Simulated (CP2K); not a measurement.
# PM6 run of SnN2H4 (SMILES [NH2][Sn][NH2])

What is the energy difference between two shapes of SnN2H4 at PM6? Input form: an ASE script.

Program for the calculation: CP2K 2026.2.

2 further runs of the same task are left out: 2 set aside as unsound or not needed.

### Step 1. Starting point

SnN2H4 has 7 atoms, charge 0, and is taken as a singlet. SMILES: `[NH2][Sn][NH2]`. The shape comes from GFN2-xTB, which is rough for such elements, and wasn't checked as a minimum. This is one conformer, not always the lowest.

Bond lengths: N1–Sn2 2.042 Å, Sn2–N3 2.042 Å, N1–H4 1.009 Å, N1–H5 1.009 Å, N3–H6 1.009 Å, N3–H7 1.010 Å. Angles: N1–Sn2–N3 94.5°, Sn2–N1–H4 126.4°, Sn2–N1–H5 126.0°, Sn2–N3–H6 126.4°, Sn2–N3–H7 125.9°, H4–N1–H5 107.7°, H6–N3–H7 107.6°.

### Step 2. Energy and gradient at PM6

Input file molecule.xyz:

```xyz
7

N     -1.235770    -0.301810    -0.795900
Sn    -0.229660     1.381430    -0.224750
N      1.224530     0.364180     0.786110
H     -0.982060    -1.253780    -0.577090
H     -2.067380    -0.330160    -1.366380
H      1.296440    -0.637500     0.885160
H      1.993910     0.777640     1.292850
```

Input file run.py:

```python
import numpy as np
from ase.io import read
from ase.calculators.cp2k import CP2K

atoms = read("molecule.xyz")
atoms.set_cell([16.1, 14.6, 14.7])
atoms.center()
inp = """
&FORCE_EVAL
 METHOD QUICKSTEP
 &DFT
  &QS
   METHOD PM6
   EPS_DEFAULT 1.0E-10
   &SE
    &COULOMB
     CUTOFF [angstrom] 50
     RC_RANGE [angstrom] 0
    &END COULOMB
    &EXCHANGE
     CUTOFF [angstrom] 50
     RC_RANGE [angstrom] 0
    &END EXCHANGE
   &END SE
  &END QS
  &POISSON
   PERIODIC NONE
   POISSON_SOLVER ANALYTIC
  &END POISSON
  &SCF
   SCF_GUESS ATOMIC
   EPS_SCF 1.0E-06
   MAX_SCF 80
   ADDED_MOS 8
   &DIAGONALIZATION
    ALGORITHM STANDARD
   &END DIAGONALIZATION
   &MIXING
    METHOD DIRECT_P_MIXING
    ALPHA 0.4
   &END MIXING
  &END SCF
  &PRINT
   &MOMENTS
    PERIODIC F
    REFERENCE COM
    MAX_MOMENT 1
   &END MOMENTS
   &MO ON
    ENERGIES T
    OCCUPATION_NUMBERS T
    NDIGITS 6
    &EACH
     QS_SCF 0
    &END EACH
    ADD_LAST NUMERIC
   &END MO
   &HIRSHFELD OFF
   &END HIRSHFELD
  &END PRINT
 &END DFT
 &SUBSYS
 &END SUBSYS
&END FORCE_EVAL
"""
calc = CP2K(command="cp2k.psmp -s", label="calc", inp=inp, basis_set=None, basis_set_file=None, potential_file=None, pseudo_potential=None, xc=None, cutoff=None, max_scf=None, charge=None, uks=False,
            force_eval_method=None, print_level="LOW", poisson_solver=None, stress_tensor=False)
atoms.calc = calc
print("E / eV:", round(atoms.get_potential_energy(), 6))
forces = atoms.get_forces()
print(np.array2string(forces, precision=5, suppress_small=True))
print("largest force / (eV/A): %.4f" % np.linalg.norm(forces, axis=1).max())
```

Started as:

```
OMP_NUM_THREADS=1 python run.py
```

What it wrote:

```text
E / eV: -486.583068
[[ 0.46125  0.88663  0.25171]
 [ 0.42674 -2.56902  0.41836]
 [-0.68257  0.58547 -0.4775 ]
 [ 0.1649   0.40582  0.08413]
 [ 0.26299  0.28989  0.16483]
 [-0.28201  0.28485 -0.19747]
 [-0.35131  0.11637 -0.24407]]
largest force / (eV/A): 2.6376
```

calc.out:

```text
CP2K| version string:                                       CP2K version 2026.2
 CP2K| Input file name                                                  calc.inp

 GLOBAL| Basis set file name                                           BASIS_SET
 GLOBAL| Potential file name                                           POTENTIAL
 GLOBAL| Coordinate file name                                      __STD_INPUT__
 GLOBAL| Method name                                                        CP2K
 GLOBAL| Project name                                                       calc
 GLOBAL| Run type                                                   ENERGY_FORCE
 GLOBAL| FFT library                                                       FFTW3
 GLOBAL| Diagonalization library                                       ScaLAPACK
 GLOBAL| Global print level                                                  LOW
 GLOBAL| Total number of message passing processes                             1
 GLOBAL| Number of threads for this process                                    1
 GLOBAL| CPU model name                                                  UNKNOWN

 GENERATE|  Preliminary Number of Bonds generated:                             0
 GENERATE|  Achieved consistency in connectivity generation.

 *** WARNING in qs_kind_types.F:2264 :: Information provided in the input ***
 *** file regarding BASIS for KIND <N> will be ignored!                   ***

 *** WARNING in qs_kind_types.F:2264 :: Information provided in the input ***
 *** file regarding BASIS for KIND <Sn> will be ignored!                  ***

 *** WARNING in qs_kind_types.F:2264 :: Information provided in the input ***
 *** file regarding BASIS for KIND <H> will be ignored!                   ***

                                   2008 - 2015

[... 10 lines left out ...]
 *** WARNING in qs_environment.F:2210 :: More added MOs requested than     ***
[... 2 lines left out ...]
 *** warning.                                                              ***
[... 42 lines left out ...]
  Step     Update method      Time    Convergence         Total energy    Change
[... 17 lines left out ...]
  *** SCF run converged in    15 steps ***
[... 6 lines left out ...]
  Total energy [eV]:                                         -486.58306765894764
[... 2 lines left out ...]
  Heat of formation [kcal/mol]:                                37.25817418214888
[... 13 lines left out ...]
 SE_DIPOLE| Dipole type                                             non-periodic
 SE_DIPOLE| Moment [a.u.]          -0.05376782       0.31155892      -0.04924971
 SE_DIPOLE| Moment [Debye]         -0.13666416       0.79190370      -0.12518027
 SE_DIPOLE| Derivative [a.u.]       0.00000000       0.00000000       0.00000000

 ENERGY| Total FORCE_EVAL ( QS ) energy [hartree]            -17.881599488800397

 -------------------------------------------------------------------------------
 -                                                                             -
 -                                T I M I N G                                  -
 -                                                                             -
 -------------------------------------------------------------------------------
 SUBROUTINE                       CALLS  ASD         SELF TIME        TOTAL TIME
                                MAXIMUM       AVERAGE  MAXIMUM  AVERAGE  MAXIMUM
 CP2K                                 1  1.0    0.078    0.078    0.124    0.124
 qs_forces                            1  2.0    0.000    0.000    0.031    0.031
 qs_energies                          1  3.0    0.000    0.000    0.028    0.028
 scf_env_do_scf                       1  4.0    0.000    0.000    0.027    0.027
 scf_env_do_scf_inner_loop           15  5.0    0.001    0.001    0.027    0.027
 qs_scf_new_mos                      15  6.0    0.000    0.000    0.018    0.018
 calculate_dm_sparse                 15  7.0    0.000    0.000    0.012    0.012
 cp_dbcsr_plus_fm_fm_t               15  8.0    0.000    0.000    0.012    0.012
 dbcsr_multiply_generic              15  9.0    0.001    0.001    0.009    0.009
 read_input                           1  2.0    0.005    0.005    0.009    0.009
 rebuild_ks_matrix                   16  6.8    0.000    0.000    0.006    0.006
 build_se_fock_matrix                16  7.8    0.000    0.000    0.006    0.006
 qs_ks_update_qs_env                 15  6.0    0.000    0.000    0.006    0.006
 make_m2s                            30 10.0    0.000    0.000    0.005    0.005
 qs_init_subsys                       1  2.0    0.001    0.001    0.005    0.005
 -------------------------------------------------------------------------------

 -------------------------------------------------------------------------------
```

Wall time 1.4 s (1 thread of Arm Neoverse N1, shared host); peak memory 0.14 GiB.

### Step 3. The distorted shape, same level

Input file molecule.xyz:

```xyz
7

N     -1.253885    -0.316223    -0.737662
Sn    -0.224480     1.438585    -0.217824
N      1.304937     0.296838     0.738159
H     -0.983180    -1.235066    -0.665561
H     -1.985856    -0.445459    -1.375289
H      1.290512    -0.609020     0.850656
H      1.889438     0.733704     1.220726
```

Input file run.py:

```python
import numpy as np
from ase.io import read
from ase.calculators.cp2k import CP2K

atoms = read("molecule.xyz")
atoms.set_cell([15.9, 14.7, 14.6])
atoms.center()
cp2k_input = """
&FORCE_EVAL
  METHOD QUICKSTEP
  &DFT
    # Quickstep
    &QS
      METHOD PM6
      EPS_DEFAULT 1.0E-10
      &SE
        &COULOMB
          CUTOFF [angstrom] 50
          RC_RANGE [angstrom] 0
        &END COULOMB
        &EXCHANGE
          CUTOFF [angstrom] 50
          RC_RANGE [angstrom] 0
        &END EXCHANGE
      &END SE
    &END QS
    # isolated system
    &POISSON
      PERIODIC NONE
      POISSON_SOLVER ANALYTIC
    &END POISSON
    &SCF
      SCF_GUESS ATOMIC
      EPS_SCF 1.0E-06
      MAX_SCF 80
      ADDED_MOS 8
      &DIAGONALIZATION
        ALGORITHM STANDARD
      &END DIAGONALIZATION
      &MIXING
        METHOD DIRECT_P_MIXING
        ALPHA 0.4
      &END MIXING
    &END SCF
    &PRINT
      &MOMENTS
        PERIODIC F
        REFERENCE COM
        MAX_MOMENT 1
      &END MOMENTS
      &MO ON
        ENERGIES T
        OCCUPATION_NUMBERS T
        NDIGITS 6
        &EACH
          QS_SCF 0
        &END EACH
        ADD_LAST NUMERIC
      &END MO
      &HIRSHFELD OFF
      &END HIRSHFELD
    &END PRINT
  &END DFT
  # structure
  &SUBSYS
  &END SUBSYS
&END FORCE_EVAL
"""
calculator = CP2K(command="cp2k.psmp -s", label="calc", inp=cp2k_input, basis_set=None, basis_set_file=None, potential_file=None, pseudo_potential=None, xc=None, cutoff=None, max_scf=None, charge=None, uks=False,
            force_eval_method=None, print_level="LOW", poisson_solver=None, stress_tensor=False)
atoms.calc = calculator
print("E / eV:", round(atoms.get_potential_energy(), 6))
forces = atoms.get_forces()
print(np.array2string(forces, precision=5, suppress_small=True))
print("largest force / (eV/A): %.4f" % np.linalg.norm(forces, axis=1).max())
```

Started as:

```
OMP_NUM_THREADS=1 python run.py
```

What it wrote:

```text
E / eV: -485.789457
[[ 0.33587  1.8303   0.25582]
 [ 0.3068  -3.35677  0.27487]
 [-3.90771  2.12038 -3.45227]
 [ 1.41118 -0.95278  0.87529]
 [-0.79803  1.12787 -0.59898]
 [-0.22245 -2.6091   0.26838]
 [ 2.87435  1.84011  2.37688]]
largest force / (eV/A): 5.6289
```

calc.out:

```text
CP2K| version string:                                       CP2K version 2026.2
 CP2K| Input file name                                                  calc.inp

 GLOBAL| Basis set file name                                           BASIS_SET
 GLOBAL| Potential file name                                           POTENTIAL
 GLOBAL| Coordinate file name                                      __STD_INPUT__
 GLOBAL| Method name                                                        CP2K
 GLOBAL| Project name                                                       calc
 GLOBAL| Run type                                                   ENERGY_FORCE
 GLOBAL| FFT library                                                       FFTW3
 GLOBAL| Diagonalization library                                       ScaLAPACK
 GLOBAL| Global print level                                                  LOW
 GLOBAL| Total number of message passing processes                             1
 GLOBAL| Number of threads for this process                                    1
 GLOBAL| CPU model name                                                  UNKNOWN

 GENERATE|  Preliminary Number of Bonds generated:                             0
 GENERATE|  Achieved consistency in connectivity generation.

 *** WARNING in qs_kind_types.F:2264 :: Information provided in the input ***
 *** file regarding BASIS for KIND <N> will be ignored!                   ***

 *** WARNING in qs_kind_types.F:2264 :: Information provided in the input ***
 *** file regarding BASIS for KIND <Sn> will be ignored!                  ***

 *** WARNING in qs_kind_types.F:2264 :: Information provided in the input ***
 *** file regarding BASIS for KIND <H> will be ignored!                   ***

                                   2008 - 2015

[... 10 lines left out ...]
 *** WARNING in qs_environment.F:2210 :: More added MOs requested than     ***
[... 2 lines left out ...]
 *** warning.                                                              ***
[... 42 lines left out ...]
  Step     Update method      Time    Convergence         Total energy    Change
[... 17 lines left out ...]
  *** SCF run converged in    15 steps ***
[... 6 lines left out ...]
  Total energy [eV]:                                         -485.78945669381528
[... 2 lines left out ...]
  Heat of formation [kcal/mol]:                                55.55927925349688
[... 13 lines left out ...]
 SE_DIPOLE| Dipole type                                             non-periodic
 SE_DIPOLE| Moment [a.u.]           0.03531007       0.03787075       0.09240274
 SE_DIPOLE| Moment [Debye]          0.08974924       0.09625783       0.23486432
 SE_DIPOLE| Derivative [a.u.]       0.00000000       0.00000000       0.00000000

 ENERGY| Total FORCE_EVAL ( QS ) energy [hartree]            -17.852434821200113

 -------------------------------------------------------------------------------
 -                                                                             -
 -                                T I M I N G                                  -
 -                                                                             -
 -------------------------------------------------------------------------------
 SUBROUTINE                       CALLS  ASD         SELF TIME        TOTAL TIME
                                MAXIMUM       AVERAGE  MAXIMUM  AVERAGE  MAXIMUM
 CP2K                                 1  1.0    0.083    0.083    0.134    0.134
 qs_forces                            1  2.0    0.000    0.000    0.035    0.035
 qs_energies                          1  3.0    0.000    0.000    0.032    0.032
 scf_env_do_scf                       1  4.0    0.000    0.000    0.030    0.030
 scf_env_do_scf_inner_loop           15  5.0    0.001    0.001    0.030    0.030
 qs_scf_new_mos                      15  6.0    0.000    0.000    0.020    0.020
 calculate_dm_sparse                 15  7.0    0.000    0.000    0.013    0.013
 cp_dbcsr_plus_fm_fm_t               15  8.0    0.000    0.000    0.013    0.013
 read_input                           1  2.0    0.006    0.006    0.010    0.010
 dbcsr_multiply_generic              15  9.0    0.001    0.001    0.010    0.010
 rebuild_ks_matrix                   16  6.8    0.000    0.000    0.008    0.008
 build_se_fock_matrix                16  7.8    0.000    0.000    0.008    0.008
 qs_ks_update_qs_env                 15  6.0    0.000    0.000    0.007    0.007
 build_fock_matrix_coulomb           16  8.8    0.003    0.003    0.006    0.006
 make_m2s                            30 10.0    0.000    0.000    0.005    0.005
 -------------------------------------------------------------------------------

 -------------------------------------------------------------------------------
```

Wall time 1.4 s (1 thread of Arm Neoverse N1, shared host); peak memory 0.14 GiB.

### Step 4. What came out

Level: PM6.

| quantity | value |
| --- | --- |
| first shape: total energy | -17.88160 Eh |
| first shape: dipole moment | 0.81 D |
| first shape: HOMO energy | -8.39 eV |
| first shape: LUMO energy | 0.38 eV |
| first shape: HOMO–LUMO gap | 8.77 eV |
| first shape: heat of formation | 37.3 kcal/mol |
| distorted shape: total energy | -17.85243 Eh |
| distorted shape: dipole moment | 0.27 D |
| distorted shape: HOMO energy | -8.49 eV |
| distorted shape: LUMO energy | 0.00 eV |
| distorted shape: HOMO–LUMO gap | 8.49 eV |
| distorted shape: heat of formation | 55.6 kcal/mol |
| energy change with the atoms displaced | 0.794 eV |

**Reading.** With the atoms displaced the energy rises by 0.79 eV (18.3 kcal/mol). The first shape isn't relaxed at this level, so the change isn't measured from a minimum.
